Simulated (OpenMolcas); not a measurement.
# A workflow on GaNH2F2 (SMILES [NH2][Ga]([F])[F])

We compute a series of 9 runs (UHF/cc-pVDZ, CASSCF(2,2)/cc-pVDZ, CASPT2(2,2)/cc-pVDZ, CASPT2[IPEA 0](2,2)/cc-pVDZ, SC-NEVPT2(2,2)/cc-pVDZ, PC-NEVPT2(2,2)/cc-pVDZ, MC-PDFT[tPBE](2,2)/cc-pVDZ, MC-PDFT[ftPBE](2,2)/cc-pVDZ, and more) of GaNH2F2. 

The calculation is run with OpenMolcas 26.06.

## Step 1: The structure to begin with

GaNH2F2 has 6 atoms, charge 0, and is taken as a singlet. SMILES: `[NH2][Ga]([F])[F]`. The Ga2–F4 distance was set to 3.826 Å, away from the relaxed value. At this shape a bond of the SMILES string is far longer than usual.

Bond lengths: N1–Ga2 1.790 Å, Ga2–F3 1.739 Å, N1–H5 1.006 Å, N1–H6 1.006 Å. Angles: N1–Ga2–F3 122.4°, Ga2–N1–H5 121.0°, Ga2–N1–H6 121.0°, H5–N1–H6 112.8°.

## Step 2: A single-point energy at UHF/cc-pVDZ (run 1)

Input file step1.inp:

```
&gateway
baslib=$CurrDir
coord
6
angstrom
N        0.589879       2.586542       0.793757
Ga       1.171579       0.907542       1.008457
F        2.572379       0.521242       1.964157
F       -0.455300      -2.067700      -0.763400
H        0.912479       3.327642       1.392157
H       -0.312121       2.774942       0.391057
basis=cc-pVDZ
group=NoSym
&seward
&scf
uhf
scramble=0.25
prorbitals=0
```

The basis set cc-pVDZ is read from a file made from the Basis Set Exchange's data (not shown).

Started as:

```console
$ export MOLCAS_MEM=1860
$ pymolcas step1.inp > step1.log
```

The log of the run:

```text
--- Start Module: gateway ---
[...]
--- Stop Module: gateway /rc=_RC_ALL_IS_WELL_ ---
--- Start Module: seward ---
[...]
      Basis functions           79
--- Stop Module: seward /rc=_RC_ALL_IS_WELL_ ---
[...]
--- Start Module: scf ---
[...]
       Convergence after  81 Iterations
[...]
::    Total SCF energy                              -2177.6843254934
[...]
      Total spin, S                                     0.6170421518
[...]
      Total electronic charge=   58.000000
      Total            charge=   -0.000000
[...]
      Dipole Moment (debye):
      Origin of the operator (angstrom)=    1.0561    0.6145    0.8560
                   X= -2.4792E+00               Y=  1.3788E+00               Z= -8.6228E-01           Total=  2.9649E+00
      Quadrupole Moment (debye*angstrom):
[...]
--- Stop Module: scf /rc=_RC_ALL_IS_WELL_ ---
[...]
```

Wall time 18 s (1 thread of Arm Neoverse V1, shared host); peak memory 0.44 GiB.

## Step 3: A single-point energy at CASSCF(2,2)/cc-pVDZ (run 2)

Input file step2.inp:

```
&GATEWAY
  BasLib = $CurrDir
  Coord
  6
  angstrom
  N        0.589879       2.586542       0.793757
  Ga       1.171579       0.907542       1.008457
  F        2.572379       0.521242       1.964157
  F       -0.455300      -2.067700      -0.763400
  H        0.912479       3.327642       1.392157
  H       -0.312121       2.774942       0.391057
  Basis = cc-pVDZ
  Group = NoSym

&SEWARD

&RASSCF
  FileOrb = $CurrDir/step1.UnaOrb
  Spin = 1
  Nactel = 2 0 0
  Inactive = 28
  Ras2 = 2
  OrbListing = Nothing
```

The basis set cc-pVDZ is read from a file made from the Basis Set Exchange's data (not shown).

Started as:

```console
$ export MOLCAS_MEM=1860
$ pymolcas step2.inp > step2.log
```

The log of the run:

```text
--- Start Module: gateway ---
[...]
--- Stop Module: gateway /rc=_RC_ALL_IS_WELL_ ---
--- Start Module: seward ---
[...]
      Basis functions           79
--- Stop Module: seward /rc=_RC_ALL_IS_WELL_ ---
[...]
--- Start Module: rasscf ---
[...]
      Number of active orbitals                  2
[...]
      Spin quantum number                      0.0
[...]
      Active orbitals                            2
[...]
      Number of CSFs                             3
[...]
      Number of root(s) required                 1
[...]
      Convergence after 16 iterations
[...]
      printout of CI-coefficients larger than  0.05 for root  1
      energy=   -2177.681363
      conf/sym  11     Coeff  Weight
             1  20  -0.77833 0.60580
             3  02   0.62786 0.39420
      Natural orbitals and occupation numbers for root  1
      sym 1:   1.211592   0.788408
      ************************************************************************************************************************
      *                                                    Final results                                                     *
[...]
::    RASSCF root number  1 Total energy:  -2177.68136326
[...]
      Total electronic charge=   58.000000
      Total            charge=   -0.000000
[...]
      Dipole Moment (debye):
      Origin of the operator (angstrom)=    1.0561    0.6145    0.8560
                   X= -2.3940E+00               Y=  1.5438E+00               Z= -7.5500E-01           Total=  2.9470E+00
      Quadrupole Moment (debye*angstrom):
[...]
--- Stop Module: rasscf /rc=_RC_ALL_IS_WELL_ ---
[...]
```

Wall time 6.9 s (1 thread of Arm Neoverse V1, shared host); peak memory 0.44 GiB.

Runs 3 to 8 aren't shown in full; the table further down has their settings and results.

## Step 4: A single-point energy at MRCI(2,2)/cc-pVDZ (run 9)

Input file step9.input:

```
* F2GaH2N MRCI

&GATEWAY
  BasLib = $CurrDir
  Coord
  6
  angstrom
  N        0.589879       2.586542       0.793757
  Ga       1.171579       0.907542       1.008457
  F        2.572379       0.521242       1.964157
  F       -0.455300      -2.067700      -0.763400
  H        0.912479       3.327642       1.392157
  H       -0.312121       2.774942       0.391057
  Basis = cc-pVDZ
  Group = NoSym

&SEWARD

&RASSCF
  FileOrb = $CurrDir/step2.RasOrb
  Spin = 1
  Nactel = 2 0 0
  Inactive = 28
  Ras2 = 2
  OrbListing = Nothing

&MOTRA
  LumOrb
  Frozen = 12

&GUGA
  Electrons = 34
  Spin = 1
  Inactive = 16
  Active = 2
  CIAll = 1

&MRCI
  SDCI
```

The basis set cc-pVDZ is read from a file made from the Basis Set Exchange's data (not shown).

Started as:

```console
$ export MOLCAS_MEM=1860
$ pymolcas step9.input > step9.log
```

The log of the run:

```text
--- Start Module: gateway ---
[...]
--- Stop Module: gateway /rc=_RC_ALL_IS_WELL_ ---
[...]
      Basis functions           79
[...]
      Number of active orbitals                  2
[...]
      Spin quantum number                      0.0
[...]
      Active orbitals                            2
[...]
      Number of CSFs                             3
[...]
      Number of root(s) required                 1
[...]
      Convergence after  4 iterations
[...]
      printout of CI-coefficients larger than  0.05 for root  1
      energy=   -2177.681363
      conf/sym  11     Coeff  Weight
             1  20  -0.77833 0.60580
             3  02   0.62786 0.39420
      Natural orbitals and occupation numbers for root  1
      sym 1:   1.211591   0.788409
      ************************************************************************************************************************
      *                                                    Final results                                                     *
[...]
::    RASSCF root number  1 Total energy:  -2177.68136326
[...]
      Dipole Moment (debye):
      Origin of the operator (angstrom)=    1.0561    0.6145    0.8560
                   X= -2.3941E+00               Y=  1.5438E+00               Z= -7.5497E-01           Total=  2.9470E+00
      Quadrupole Moment (debye*angstrom):
[...]
--- Start Module: guga ---
[...]
--- Stop Module: guga /rc=_RC_ALL_IS_WELL_ ---
[...]
       (But an ACPF correction will be computed)
       USE THE DEFAULT ACPF G-VALUE GFAC=   5.8823529411764705E-002
[...]
                      CI ENERGY: -2178.21168467
[...]
                ACPF CORRECTION:    -0.06014910
[...]
      Total electronic charge=   58.000000
      Total            charge=    0.000000
[...]
     ACPF CORRECTION:     -0.06014910
[...]
  CI State   1     Total energy:  -2178.21168467     QDav:     -0.06436469     QACPF:     -0.06014910
[...]
```

It took 58 s on 1 thread of Arm Neoverse V1, shared host; peak memory 0.44 GiB.

## Step 5: The series

```
run                        level  scramble           active rule   energy (Eh)  dipole moment (D) of the reference  wall time
  1                  UHF/cc-pVDZ      0.25                     –  -2177.684325                                2.96       18 s
  2          CASSCF(2,2)/cc-pVDZ         –  uhf natural orbitals  -2177.681363                                2.95      6.9 s
  3          CASPT2(2,2)/cc-pVDZ         –  uhf natural orbitals  -2178.257755                                2.95      5.4 s
  4  CASPT2[IPEA 0](2,2)/cc-pVDZ         –  uhf natural orbitals  -2178.261152                                2.95      5.4 s
  5       SC-NEVPT2(2,2)/cc-pVDZ         –  uhf natural orbitals  -2178.254296                                2.95      5.1 s
  6       PC-NEVPT2(2,2)/cc-pVDZ         –  uhf natural orbitals  -2178.254329                                2.95      5.1 s
  7   MC-PDFT[tPBE](2,2)/cc-pVDZ         –  uhf natural orbitals  -2179.769319                                2.95      5.4 s
  8  MC-PDFT[ftPBE](2,2)/cc-pVDZ         –  uhf natural orbitals  -2180.105003                                2.95      5.4 s
  9            MRCI(2,2)/cc-pVDZ         –  uhf natural orbitals  -2178.211685                                2.95       58 s
```

## Step 6: What came out

```
                                                quantity           value
                  run 9, MRCI(2,2)/cc-pVDZ: total energy  -2178.21168 Eh
run 9, MRCI(2,2)/cc-pVDZ: dipole moment (CASSCF density)          2.95 D
```

**Reading.** Active-space methods hold only the correlation inside their space unless a perturbation or CI step follows. Spin contamination of the reference: run 1 ⟨S²⟩ = 1.00. Where it is this large, the reference is a mixture of spin states, and values that rest on it are in doubt. All runs together took 1.9 min, the longest 58 s.
